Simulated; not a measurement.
**KLi (Lithium Potassium) at 3 levels**

Wanted: a comparison of 3 runs (HF/STO-3G, BCCD(T)/STO-3G, CCSDTQ/STO-3G) of KLi (Lithium Potassium). 

The results are computed with an electronic-structure code.

30 further runs of the same task are left out: 30 set aside as unsound or not needed.

**1. The structure to begin with**

KLi: 2 atoms, total charge 0, spin state singlet. SMILES: `[Li][K]`. The K2–Li1 distance was set to 4.088 Å, away from the relaxed value.

Bond lengths: Li1–K2 4.088 Å.

**2. The energy at HF/STO-3G (run 1)**

in.yaml

```yaml
crystal:
  periodic: [false, false, false]
  atoms:
    - {symbol: Li, position_ang: [0.000000, 0.000000, -0.817500]}
    - {symbol: K, position_ang: [0.000000, 0.000000, 3.270000]}
basis:
  gaussian:
    orbitals: STO-3G
hamiltonian:
  xc: hf
accuracy: high
```

On the command line:

```sh
$ dft run in.yaml --threads 1 --pin off --max-ram 2610MiB --events-out events.jsonl --progress --plain --runs-dir runs
```

Output:

```text
Warning: RAYON_NUM_THREADS=1 ignored (pool sized by the plan → 1); use --threads N
Functional definition: HF
  name "HF"
  exchange = exact_x
  correlation = 0
350 factors; integrals over basis functions are off by at most 8.9e-9 eV
mean field evaluation 1: about -16337.2826 eV, gradient 5.8e0 eV
mean field evaluation 2: about -16337.2843 eV, gradient 5.9e0 eV
mean field evaluation 4: about -16337.7773 eV, gradient 5.2e-1 eV
mean field evaluation 8: about -16337.7797 eV, gradient 1.1e-4 eV
mean field evaluation 16: about -16337.7797 eV, gradient 3.9e-8 eV
mean field -16337.77965190 eV, -600.4023280626 hartree, gradient 3.9e-8 eV, S^2 0.000000; 0 other end points of the search recorded, 0 dependent functions left out
reference -16337.77965190 eV, -600.4023280626 hartree; 11, 11 occupied and 7, 7 virtual orbitals, 350 factors
Total energy: -16337.77965190 eV, -600.4023280626 hartree
```

It took 0.12 s on 1 thread of Arm Neoverse V1, shared host.

**3. The energy at BCCD(T)/STO-3G (run 2)**

run.yaml

```yaml
basis:
  gaussian:
    orbitals: STO-3G
crystal:
  periodic: [false, false, false]
  atoms:
    - {symbol: Li, position_ang: [0.000000, 0.000000, -0.817500]}
    - {symbol: K, position_ang: [0.000000, 0.000000, 3.270000]}
correlation:
  method: bccd_t
  frozen_orbitals: {K: 5, Li: 0}
accuracy: high
scf:
  omitted_lower_state_checks: [cluster_reference, increment]
```

On the command line:

```sh
$ dft run run.yaml --threads 1 --pin off --max-ram 2610MiB --events-out events.jsonl --progress --plain --runs-dir runs
```

Output:

```text
Warning: RAYON_NUM_THREADS=1 ignored (pool sized by the plan → 1); use --threads N
[... 12 lines left out ...]
5 core orbitals not correlated: weight in the atoms' cores, before any rotation towards them, 1.000 or more for the frozen orbitals, at most 0.000 for the correlated occupied ones
[... 29 lines left out ...]
Total energy: -16339.01522005 eV, -600.4477343546 hartree
Checks for a lower state left out: cluster_reference, increment
```

Wall time 0.26 s (1 thread of Arm Neoverse V1, shared host).

**4. A single-point energy at CCSDTQ/STO-3G (run 3)**

job.yaml

```yaml
crystal:
  periodic: [false, false, false]
  atoms:
    - {symbol: Li, position_ang: [0.000000, 0.000000, -0.817500]}
    - {symbol: K, position_ang: [0.000000, 0.000000, 3.270000]}
basis:
  gaussian:
    orbitals: STO-3G
magnetization:
  spin_polarized: false
  initial_magnetization: 0
correlation:
  method: ccsdtq
  frozen_orbitals: {K: 5, Li: 0}
accuracy: high
scf:
  omitted_lower_state_checks: [cluster_reference, increment]
```

On the command line:

```sh
$ dft run job.yaml --threads 1 --pin off --max-ram 2610MiB --events-out events.jsonl --progress --plain --runs-dir runs
```

Output:

```text
Warning: RAYON_NUM_THREADS=1 ignored (pool sized by the plan → 1); use --threads N
[... 12 lines left out ...]
5 core orbitals not correlated: weight in the atoms' cores, before any rotation towards them, 1.000 or more for the frozen orbitals, at most 0.000 for the correlated occupied ones
[... 33 lines left out ...]
Total energy: -16339.01671094 eV, -600.4477891436 hartree
Checks for a lower state left out: cluster_reference, increment
```

Run time: 7.8 s. Hardware: 1 thread of Arm Neoverse V1, shared host; peak memory 0.24 GiB.

**5. Overview of the runs**

```
run           level  frozen core orbitals  energy (Eh)  wall time
  1       HF/STO-3G                     –  -600.402328     0.12 s
  2  BCCD(T)/STO-3G                     5  -600.447734     0.26 s
  3   CCSDTQ/STO-3G                     5  -600.447789      7.8 s
```

**6. Outcome**

| quantity | value |
| --- | --- |
| run 3: total energy | -600.44779 Eh |
| run 3: correlation energy (5 core orbitals frozen) | -45.5 mEh |
| run 3: T1 diagnostic | 0.020 |

In words: Below the HF energy at the same shape and in the same basis (STO-3G): BCCD(T) -45.4 mEh; CCSDTQ -45.5 mEh. In runs 2, 3 the log says that unrestricted orbitals would lower the reference, so the values rest on an unstable closed-shell determinant (other closed-shell runs at this shape may share the fault). In runs 1, 2, 3 the basis is minimal, so the values are rough. All runs together took 8.2 s, the longest 7.8 s.
